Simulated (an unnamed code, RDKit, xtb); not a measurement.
**Isomers of C4H5F2NO, a sample narrowed down**

Which of a sample of isomers of C4H5F2NO is the most stable in the gas at 298.15 K, and what are its properties? The sample is small against all isomers, and the most stable one of this formula need not be in it.

The funnel: GFN2-xTB relaxations, single points with a density functional, relaxations at PBE0-D3(BJ)/def2-SVP, harmonic vibrations (at GFN2-xTB), and a last energy at a higher level. All values are calculated.

**1. Candidates**

Isomers were taken from a list of plausible structures; this is a sample, not all of them. That gives 14 candidates.

| label | SMILES | spin |
| --- | --- | --- |
| c018 | NC(=O)[C@H](F)/C=C/F | singlet |
| c335 | C[C@](F)(C#N)OCF | singlet |
| c355 | C=CC(=N)OC(F)F | singlet |
| c365 | CO[C@@H](F)[C@@H](F)C#N | singlet |
| c398 | COC1=N[C@@H]1C(F)F | singlet |
| c409 | N#C[C@H](F)COCF | singlet |
| c527 | O=CNC/C(F)=C/F | singlet |
| c568 | O=CN/C=C\C(F)F | singlet |
| c636 | O=CNCC=C(F)F | singlet |
| c668 | O=C/N=C\CC(F)F | singlet |
| c676 | N#CC(F)(F)CCO | singlet |
| c784 | N=C1CCOC1(F)F | singlet |
| c901 | C=C(C=N)OC(F)F | singlet |
| c989 | COC(F)(F)CC#N | singlet |

Candidates are built by distance geometry, with a force field where one applies, in up to four conformers (letters a to d).

**2. Cheap relaxation of all starts**

All 45 starts are relaxed the same way. One of them, c636b (taken from a list of plausible isomers, embedded by distance geometry and MMFF94), in full:

Input file start.xyz:

```xyz
13
c636b
C     -0.032937    -0.155218    -0.690762
C      1.448472     0.972155     0.897990
C      0.627019     1.405775     2.028961
C      1.120346     1.471155     3.298629
F      0.287492     1.885610     4.250663
F      2.361605     1.103815     3.543553
N      0.856672    -0.248014     0.313465
O     -0.407297     0.829660    -1.306233
H     -0.410206    -1.181429    -1.015353
H      1.044576    -1.091122     0.782593
H      2.459941     0.709711     1.128214
H      1.486971     1.816322     0.081514
H     -0.353781     1.736790     1.864395
```

Started as:

```bash
$ xtb start.xyz --gfn 2 --opt
```

The program printed, shortened:

```text
* xtb version 6.7.1
[...]
          :  # basis functions                  37          :
[...]
          :  # electrons                        46          :
[...]
          :  Hamiltonian                  GFN2-xTB          :
[...]
          :  net charge                          0          :
          :  unpaired electrons                  0          :
[...]
   *** convergence criteria satisfied after 11 iterations ***
[...]
   *** GEOMETRY OPTIMIZATION CONVERGED AFTER 16 ITERATIONS ***
[...]
   *** convergence criteria satisfied after 3 iterations ***
[...]
         ::                     SUMMARY                     ::
         :::::::::::::::::::::::::::::::::::::::::::::::::::::
         :: total energy             -27.539559687154 Eh    ::
         :: gradient norm              0.000805180052 Eh/a0 ::
         :: HOMO-LUMO gap              4.429860979568 eV    ::
         ::.................................................::
         :: SCC energy               -27.791826530127 Eh    ::
         :: -> isotropic ES            0.054433416354 Eh    ::
         :: -> anisotropic ES          0.003651318112 Eh    ::
         :: -> anisotropic XC         -0.003774457668 Eh    ::
         :: -> dispersion             -0.007443583360 Eh    ::
         :: repulsion energy           0.252266842973 Eh    ::
         :: add. restraining           0.000000000000 Eh    ::
         :: total charge              -0.000000000000 e     ::
         :::::::::::::::::::::::::::::::::::::::::::::::::::::
[...]
        23        2.0000           -0.4147417             -11.2857 (HOMO)
        24                         -0.2519473              -6.8558 (LUMO)
[...]
          | TOTAL ENERGY              -27.539559687154 Eh   |
          | GRADIENT NORM               0.000805180052 Eh/α |
          | HOMO-LUMO GAP               4.429860979568 eV   |
           -------------------------------------------------
[...]
```

**3. Distinct minima at GFN2-xTB**

45 of the 45 relaxations converged; 2 ended on a minimum already found. 43 distinct structures remain, the lowest 22 here:

| label | start | SMILES after | spin | energy (kcal/mol) |
| --- | --- | --- | --- | --- |
| c784a | drawn | N=C1CCOC1(F)F | singlet | 0.0 |
| c568a | drawn | O=CN/C=C\C(F)F | singlet | 2.1 |
| c568b | drawn | O=CN/C=C\C(F)F | singlet | 5.1 |
| c568c | drawn | O=CN/C=C\C(F)F | singlet | 6.4 |
| c018a | drawn | NC(=O)[C@H](F)/C=C/F | singlet | 7.3 |
| c636b | drawn | O=CNCC=C(F)F | singlet | 7.4 |
| c636a | drawn | O=CNCC=C(F)F | singlet | 7.4 |
| c989a | drawn | COC(F)(F)CC#N | singlet | 7.5 |
| c636d | drawn | O=CNCC=C(F)F | singlet | 7.6 |
| c018c | drawn | NC(=O)[C@H](F)/C=C/F | singlet | 7.8 |
| c018b | drawn | NC(=O)[C@H](F)/C=C/F | singlet | 7.9 |
| c989b | drawn | COC(F)(F)CC#N | singlet | 8.2 |
| c636c | drawn | O=CNCC=C(F)F | singlet | 8.5 |
| c668a | drawn | O=C/N=C\CC(F)F | singlet | 9.6 |
| c668b | drawn | O=C/N=C\CC(F)F | singlet | 9.8 |
| c668d | drawn | O=C/N=C\CC(F)F | singlet | 10.2 |
| c668c | drawn | O=C/N=C\CC(F)F | singlet | 10.4 |
| c568d | drawn | O=CN/C=C\C(F)F | singlet | 12.5 |
| c989c | drawn | COC(F)(F)CC#N | singlet | 12.5 |
| c527b | drawn | O=CNC/C(F)=C/F | singlet | 12.7 |
| c527a | drawn | O=CNC/C(F)=C/F | singlet | 12.7 |
| c355a | drawn | C=CC(=N)OC(F)F | singlet | 15.9 |

**4. Screening with a density functional**

A choice of the minima (the low ones first, few conformers of a pattern, up to a cap) and the lowest that fell apart get a single point at r2SCAN-D4/def2-SVP on the tight-binding geometry, and one at HF/STO-3G for comparison. The lowest singlets are also tried as triplets at the same geometry (label ending in t). Within 30 kcal/mol but not screened, among others: c568c, c636d, c018b, c636c, c668d, c668c, c568d, c989c, c355c, c335d and 15 more. The first, c784a:

Input file input.yaml:

```yaml
crystal:
  periodic: [false, false, false]
  atoms:
    - {symbol: C, position_ang: [-2.205599, 0.016588, -0.882056]}
    - {symbol: C, position_ang: [-0.755519, -0.309652, -1.130057]}
    - {symbol: C, position_ang: [-0.105924, -0.005925, 0.221529]}
    - {symbol: C, position_ang: [-2.237046, 0.769244, 0.453573]}
    - {symbol: F, position_ang: [-2.967366, 0.071742, 1.372678]}
    - {symbol: F, position_ang: [-2.846180, 1.966986, 0.361563]}
    - {symbol: N, position_ang: [-3.251404, -0.200675, -1.523616]}
    - {symbol: O, position_ang: [-0.957943, 0.939138, 0.872109]}
    - {symbol: H, position_ang: [-3.146369, -0.706962, -2.399334]}
    - {symbol: H, position_ang: [-0.617353, -1.342122, -1.447226]}
    - {symbol: H, position_ang: [-0.375546, 0.352502, -1.911514]}
    - {symbol: H, position_ang: [0.876561, 0.459935, 0.149007]}
    - {symbol: H, position_ang: [-0.037304, -0.909751, 0.838467]}
basis:
  gaussian: {orbitals: def2-SVP}
total_charge: 0
magnetization: {spin_polarized: false}
scf: {lower_state_search: off}
hamiltonian: {xc: r2scan, dispersion: d4}
```

Started as:

```bash
$ dft run input.yaml --threads 4 --pin off --max-ram 7830MiB --events-out events.jsonl --progress --plain --runs-dir runs
```

The program printed, shortened:

```text
Warning: RAYON_NUM_THREADS=4 ignored (pool sized by the plan → 4); use --threads N
Functional definition: r2SCAN
  name "r2SCAN"
[...]
1533 factors; their error is unknown
[...]
mean field -13183.05347237 eV, -484.4682793149 hartree, gradient 7.7e-6 eV, S^2 0.000000; 0 other end points of the search recorded, 0 dependent functions left out
reference -13183.05348034 eV, -484.4682796079 hartree; 31, 31 occupied and 106, 106 virtual orbitals, 1533 factors
Total energy: -13183.13109242 eV, -484.4711317993 hartree
Checks for a lower state left out: stability, starts, cluster_reference, orbital_swaps, neighbouring_geometries, increment
```

It took 1.9 s on 4 threads of Arm Neoverse V1, shared host; peak memory 0.18 GiB.

Relative energies in kcal/mol, each column from its lowest structure that stays in one piece:

```
 label                SMILES     spin  GFN2-xTB  HF/STO-3G  r2SCAN-D4/def2-SVP
 c568a        O=CN/C=C\C(F)F  singlet       2.1       38.3                 0.0
 c568b        O=CN/C=C\C(F)F  singlet       5.1       39.9                 2.8
 c018a  NC(=O)[C@H](F)/C=C/F  singlet       7.3       44.8                 4.4
 c018c  NC(=O)[C@H](F)/C=C/F  singlet       7.8       46.1                 5.7
 c784a         N=C1CCOC1(F)F  singlet       0.0        0.4                 6.1
 c989a         COC(F)(F)CC#N  singlet       7.5        0.8                 6.2
 c989b         COC(F)(F)CC#N  singlet       8.2        0.0                 6.3
 c636b          O=CNCC=C(F)F  singlet       7.4       36.8                 6.9
 c636a          O=CNCC=C(F)F  singlet       7.4       36.8                 7.0
 c355b        C=CC(=N)OC(F)F  singlet      15.9       39.8                13.0
 c668a        O=C/N=C\CC(F)F  singlet       9.6       45.8                13.6
 c668b        O=C/N=C\CC(F)F  singlet       9.8       45.9                14.2
 c355a        C=CC(=N)OC(F)F  singlet      15.9       40.3                14.6
 c527b        O=CNC/C(F)=C/F  singlet      12.7       45.1                16.2
 c527a        O=CNC/C(F)=C/F  singlet      12.7       45.1                16.3
 c335a      C[C@](F)(C#N)OCF  singlet      18.3       10.3                20.1
c568at        O=CN/C=C\C(F)F  triplet         –          –                81.4
c018at  NC(=O)[C@H](F)/C=C/F  triplet         –          –               101.7
```

**5. Refinement at PBE0-D3(BJ)/def2-SVP**

6 candidates are relaxed at PBE0-D3(BJ)/def2-SVP (chosen among the lowest in one piece, one conformer a pattern). The first, c568a:

Input file input.yaml:

```yaml
basis:
  gaussian: {orbitals: def2-SVP}
crystal:
  periodic: [false, false, false]
  atoms:
    - symbol: C
      position_ang: [-0.640281, -2.619095, 0.723523]
    - symbol: C
      position_ang: [1.250406, -1.262060, 0.136804]
    - symbol: C
      position_ang: [1.859767, -0.286795, -0.540058]
    - symbol: C
      position_ang: [1.151281, 0.560224, -1.548926]
    - symbol: F
      position_ang: [0.081610, 1.211285, -0.999900]
    - symbol: F
      position_ang: [0.609923, -0.195379, -2.551904]
    - symbol: N
      position_ang: [-0.072113, -1.609303, 0.002053]
    - symbol: O
      position_ang: [-0.065511, -3.296509, 1.530472]
    - symbol: H
      position_ang: [-1.708271, -2.743746, 0.475192]
    - symbol: H
      position_ang: [-0.639639, -1.093678, -0.656718]
    - symbol: H
      position_ang: [1.779136, -1.864370, 0.862386]
    - symbol: H
      position_ang: [2.900852, -0.076038, -0.376815]
    - symbol: H
      position_ang: [1.795740, 1.317471, -2.016201]
hamiltonian: {xc: {name: PBE0}, dispersion: d3bj}
scf: {lower_state_search: off}
relax: {f_tol: 0.006}
```

Started as:

```bash
$ dft run input.yaml --threads 4 --pin off --max-ram 7830MiB --events-out events.jsonl --progress --plain --runs-dir runs
```

The program printed:

```text
Warning: RAYON_NUM_THREADS=4 ignored (pool sized by the plan → 4); use --threads N
The last accepted step is kept in runs//last_step.txt (removed where the run ends without a failure and the disk answers)
Functional definition: PBE0
  name "PBE0"
  parameter a = 0.25
  parameter kappa = 0.804
  parameter beta = 0.06672455060314922
  exchange = (1 - a)*pbe_x(kappa = kappa, mu = beta*pi^2/3) + a*exact_x
  correlation = pbe_c(beta = beta)
these checks for a lower state are left out or cut short: stability, starts, cluster_reference, orbital_swaps, neighbouring_geometries, increment
1525 factors; integrals over basis functions are off by at most 4.1e-4 eV
mean field evaluation 1: about -13170.0554 eV, gradient 5.5e1 eV
mean field evaluation 2: about -13165.7944 eV, gradient 7.4e1 eV
mean field evaluation 4: about -13175.9665 eV, gradient 3.8e0 eV
mean field evaluation 8: about -13176.0719 eV, gradient 1.5e-1 eV
mean field evaluation 16: about -13176.0719 eV, gradient 4.1e-5 eV
mean field -13176.07192368 eV, -484.2117121330 hartree, gradient 5.1e-6 eV, S^2 0.000000; 0 other end points of the search recorded, 0 dependent functions left out
the calculation of the forces begins
reference -13176.07194668 eV, -484.2117129780 hartree; 31, 31 occupied and 106, 106 virtual orbitals, 1525 factors
relax step   1: F+E_penalty+E_count = -13176.30831047 eV  Δ(F+E_penalty+E_count) = +0.000e0 eV  max|allowed force component| = 6.094e-1 eV/Å  Δτ_max = 0.0000 Å  (16 SCF iters, accepted)
these checks for a lower state are left out or cut short: stability, starts, cluster_reference, orbital_swaps, neighbouring_geometries, increment
1525 factors; integrals over basis functions are off by at most 4.2e-4 eV
mean field -13176.09070014 eV, -484.2124021551 hartree, gradient 1.4e-6 eV, S^2 0.000000; 0 other end points of the search recorded, 0 dependent functions left out
the calculation of the forces begins
reference -13176.09072321 eV, -484.2124030028 hartree; 31, 31 occupied and 106, 106 virtual orbitals, 1525 factors
relax step   2: F+E_penalty+E_count = -13176.32677154 eV  Δ(F+E_penalty+E_count) = -1.846e-2 eV  max|allowed force component| = 2.006e-1 eV/Å  Δτ_max = 0.0146 Å  (22 SCF iters, accepted)
these checks for a lower state are left out or cut short: stability, starts, cluster_reference, orbital_swaps, neighbouring_geometries, increment
1525 factors; integrals over basis functions are off by at most 4.3e-4 eV
mean field -13176.09288269 eV, -484.2124823624 hartree, gradient 2.4e-6 eV, S^2 0.000000; 0 other end points of the search recorded, 0 dependent functions left out
the calculation of the forces begins
reference -13176.09290578 eV, -484.2124832110 hartree; 31, 31 occupied and 106, 106 virtual orbitals, 1525 factors
relax step   3: F+E_penalty+E_count = -13176.32879970 eV  Δ(F+E_penalty+E_count) = -2.028e-3 eV  max|allowed force component| = 3.490e-2 eV/Å  Δτ_max = 0.0076 Å  (16 SCF iters, accepted)
[... from here on, the SCF cycles and remarks between the steps are left out ...]
relax step   4: F+E_penalty+E_count = -13176.32892399 eV  Δ(F+E_penalty+E_count) = -1.243e-4 eV  max|allowed force component| = 2.240e-2 eV/Å  Δτ_max = 0.0049 Å  (15 SCF iters, accepted)
relax step   5: F+E_penalty+E_count = -13176.32896623 eV  Δ(F+E_penalty+E_count) = -4.224e-5 eV  max|allowed force component| = 6.975e-3 eV/Å  Δτ_max = 0.0020 Å  (15 SCF iters, accepted)
relax step   6: F+E_penalty+E_count = -13176.32896690 eV  Δ(F+E_penalty+E_count) = -6.726e-7 eV  max|allowed force component| = 6.912e-3 eV/Å  Δτ_max = 0.0004 Å  (12 SCF iters, accepted)
relax step   7: F+E_penalty+E_count = -13176.32903852 eV  Δ(F+E_penalty+E_count) = -7.162e-5 eV  max|allowed force component| = 3.123e-2 eV/Å  Δτ_max = 0.0366 Å  (21 SCF iters, accepted)
relax step   8: F+E_penalty+E_count = -13176.32204445 eV  Δ(F+E_penalty+E_count) = +6.994e-3 eV  max|allowed force component| = 4.212e-1 eV/Å  Δτ_max = 0.1963 Å  (21 SCF iters, rejected (line search))
relax step   9: F+E_penalty+E_count = -13176.32937681 eV  Δ(F+E_penalty+E_count) = -3.383e-4 eV  max|allowed force component| = 2.902e-2 eV/Å  Δτ_max = 0.0215 Å  (21 SCF iters, accepted)
relax step  10: F+E_penalty+E_count = -13176.33176136 eV  Δ(F+E_penalty+E_count) = -2.385e-3 eV  max|allowed force component| = 9.125e-2 eV/Å  Δτ_max = 0.0977 Å  (19 SCF iters, accepted)
relax step  11: F+E_penalty+E_count = -13176.32742233 eV  Δ(F+E_penalty+E_count) = +4.339e-3 eV  max|allowed force component| = 4.610e-1 eV/Å  Δτ_max = 0.1463 Å  (20 SCF iters, rejected (line search))
relax step  12: F+E_penalty+E_count = -13176.33623584 eV  Δ(F+E_penalty+E_count) = -4.474e-3 eV  max|allowed force component| = 7.731e-2 eV/Å  Δτ_max = 0.0730 Å  (21 SCF iters, accepted)
relax step  13: F+E_penalty+E_count = -13176.34041199 eV  Δ(F+E_penalty+E_count) = -4.176e-3 eV  max|allowed force component| = 8.724e-2 eV/Å  Δτ_max = 0.0721 Å  (21 SCF iters, accepted)
relax step  14: F+E_penalty+E_count = -13176.34239148 eV  Δ(F+E_penalty+E_count) = -1.979e-3 eV  max|allowed force component| = 2.909e-1 eV/Å  Δτ_max = 0.1123 Å  (20 SCF iters, accepted)
relax step  15: F+E_penalty+E_count = -13176.35529430 eV  Δ(F+E_penalty+E_count) = -1.290e-2 eV  max|allowed force component| = 6.131e-2 eV/Å  Δτ_max = 0.1485 Å  (20 SCF iters, accepted)
relax step  16: F+E_penalty+E_count = -13176.36063474 eV  Δ(F+E_penalty+E_count) = -5.340e-3 eV  max|allowed force component| = 1.110e-1 eV/Å  Δτ_max = 0.1290 Å  (20 SCF iters, accepted)
relax step  17: F+E_penalty+E_count = -13176.35521006 eV  Δ(F+E_penalty+E_count) = +5.425e-3 eV  max|allowed force component| = 6.356e-1 eV/Å  Δτ_max = 0.1953 Å  (21 SCF iters, rejected (line search))
relax step  18: F+E_penalty+E_count = -13176.36100579 eV  Δ(F+E_penalty+E_count) = -3.710e-4 eV  max|allowed force component| = 2.432e-1 eV/Å  Δτ_max = 0.0976 Å  (21 SCF iters, accepted)
relax step  19: F+E_penalty+E_count = -13176.36500050 eV  Δ(F+E_penalty+E_count) = -3.995e-3 eV  max|allowed force component| = 1.783e-1 eV/Å  Δτ_max = 0.0553 Å  (21 SCF iters, accepted)
relax step  20: F+E_penalty+E_count = -13176.36629894 eV  Δ(F+E_penalty+E_count) = -1.298e-3 eV  max|allowed force component| = 1.189e-1 eV/Å  Δτ_max = 0.0203 Å  (22 SCF iters, accepted)
relax step  21: F+E_penalty+E_count = -13176.36621387 eV  Δ(F+E_penalty+E_count) = +8.507e-5 eV  max|allowed force component| = 1.113e-1 eV/Å  Δτ_max = 0.1252 Å  (19 SCF iters, rejected (line search))
relax step  22: F+E_penalty+E_count = -13176.36767188 eV  Δ(F+E_penalty+E_count) = -1.373e-3 eV  max|allowed force component| = 8.480e-2 eV/Å  Δτ_max = 0.0616 Å  (21 SCF iters, accepted)
relax step  23: F+E_penalty+E_count = -13176.36877141 eV  Δ(F+E_penalty+E_count) = -1.100e-3 eV  max|allowed force component| = 1.613e-1 eV/Å  Δτ_max = 0.0955 Å  (20 SCF iters, accepted)
relax step  24: F+E_penalty+E_count = -13176.37053850 eV  Δ(F+E_penalty+E_count) = -1.767e-3 eV  max|allowed force component| = 6.030e-2 eV/Å  Δτ_max = 0.0811 Å  (21 SCF iters, accepted)
relax step  25: F+E_penalty+E_count = -13176.37128672 eV  Δ(F+E_penalty+E_count) = -7.482e-4 eV  max|allowed force component| = 3.825e-2 eV/Å  Δτ_max = 0.0184 Å  (22 SCF iters, accepted)
relax step  26: F+E_penalty+E_count = -13176.37145008 eV  Δ(F+E_penalty+E_count) = -1.634e-4 eV  max|allowed force component| = 1.653e-2 eV/Å  Δτ_max = 0.0162 Å  (22 SCF iters, accepted)
relax step  27: F+E_penalty+E_count = -13176.37153059 eV  Δ(F+E_penalty+E_count) = -8.051e-5 eV  max|allowed force component| = 3.899e-2 eV/Å  Δτ_max = 0.0287 Å  (22 SCF iters, accepted)
relax step  28: F+E_penalty+E_count = -13176.37159998 eV  Δ(F+E_penalty+E_count) = -6.938e-5 eV  max|allowed force component| = 1.873e-2 eV/Å  Δτ_max = 0.0103 Å  (16 SCF iters, accepted)
relax step  29: F+E_penalty+E_count = -13176.37163907 eV  Δ(F+E_penalty+E_count) = -3.909e-5 eV  max|allowed force component| = 1.274e-2 eV/Å  Δτ_max = 0.0134 Å  (23 SCF iters, accepted)
relax step  30: F+E_penalty+E_count = -13176.37164718 eV  Δ(F+E_penalty+E_count) = -8.111e-6 eV  max|allowed force component| = 1.116e-2 eV/Å  Δτ_max = 0.0077 Å  (15 SCF iters, accepted)
relax step  31: F+E_penalty+E_count = -13176.37165262 eV  Δ(F+E_penalty+E_count) = -5.441e-6 eV  max|allowed force component| = 7.435e-3 eV/Å  Δτ_max = 0.0036 Å  (13 SCF iters, accepted)
these checks for a lower state are left out or cut short: stability, starts, cluster_reference, orbital_swaps, neighbouring_geometries, increment
1525 factors; integrals over basis functions are off by at most 4.9e-4 eV
mean field evaluation 224: about -13176.1406 eV, gradient 5.4e-5 eV
mean field -13176.14057419 eV, -484.2142349928 hartree, gradient 2.8e-6 eV, S^2 0.000000; 0 other end points of the search recorded, 0 dependent functions left out
the calculation of the forces begins
reference -13176.14059712 eV, -484.2142358352 hartree; 31, 31 occupied and 106, 106 virtual orbitals, 1525 factors
relax step  32: F+E_penalty+E_count = -13176.37165916 eV  Δ(F+E_penalty+E_count) = -6.545e-6 eV  max|allowed force component| = 2.287e-3 eV/Å  Δτ_max = 0.0022 Å  (13 SCF iters, accepted)
Total energy: -13176.37168209 eV, -484.2227280511 hartree
Atom 0 at    -0.672024    -2.560874     0.931135 Å, force    -0.000750     0.000131     0.000747 eV/Å
Atom 1 at     1.196552    -1.328419     0.041372 Å, force     0.000394     0.000089    -0.001590 eV/Å
Atom 2 at     1.811170    -0.391628    -0.698059 Å, force     0.001359    -0.000525    -0.001080 eV/Å
Atom 3 at     1.186719     0.600939    -1.613467 Å, force     0.000950     0.000967    -0.000061 eV/Å
Atom 4 at    -0.178290     0.546156    -1.566881 Å, force    -0.000772     0.000012     0.000575 eV/Å
Atom 5 at     1.548974     0.370479    -2.897202 Å, force     0.000357    -0.000789     0.001015 eV/Å
Atom 6 at    -0.157101    -1.579407     0.121579 Å, force    -0.002287     0.000249     0.001588 eV/Å
Atom 7 at    -0.017168    -3.282965     1.638239 Å, force     0.000389    -0.001090     0.000343 eV/Å
Atom 8 at    -1.782829    -2.616272     0.858916 Å, force     0.000192     0.000536    -0.000333 eV/Å
Atom 9 at    -0.788700    -1.018405    -0.438121 Å, force     0.000590    -0.000239    -0.001243 eV/Å
Atom 10 at     1.779149    -1.999098     0.678442 Å, force     0.000626    -0.000283     0.000047 eV/Å
Atom 11 at     2.900536    -0.338121    -0.644355 Å, force    -0.000096     0.000356     0.000450 eV/Å
Atom 12 at     1.475911     1.639621    -1.371692 Å, force    -0.000951     0.000585    -0.000458 eV/Å
Dipole moment:    -0.098179     0.420871    -0.064020 e Å
Checks for a lower state left out: stability, starts, cluster_reference, orbital_swaps, neighbouring_geometries, increment
```

Wall time 66 s (4 threads of Arm Neoverse V1, shared host); peak memory 0.35 GiB.

Energy change by step (eV): 0.0000, -0.0185, -0.0205, -0.0206, -0.0207, -0.0207, -0.0207, -0.0137, -0.0211, -0.0235, -0.0191, -0.0279, -0.0321, -0.0341, -0.0470, -0.0523, -0.0469, -0.0527, -0.0567, -0.0580, -0.0579, -0.0594, -0.0605, -0.0622, -0.0630, -0.0631, -0.0632, -0.0633, -0.0633, -0.0633.

After the run. Bond lengths: C2–C3 1.342 Å, C3–C4 1.488 Å, C4–F5 1.367 Å, C4–F6 1.354 Å, C1–N7 1.373 Å, C2–N7 1.379 Å, C1–O8 1.204 Å, C1–H9 1.115 Å, N7–H10 1.013 Å, C2–H11 1.093 Å, C3–H12 1.092 Å, C4–H13 1.105 Å. Some angles: C2–C3–C4 127.8°, C3–C2–N7 127.5°, C3–C4–F5 111.8°, C3–C4–F6 111.0°, F5–C4–F6 107.0°, C1–N7–C2 122.2°, N7–C1–O8 124.8°, C2–C3–H12 117.6°, C4–C3–H12 114.6°, C3–C2–H11 120.3°.

(Continued in part 2 of 2.)
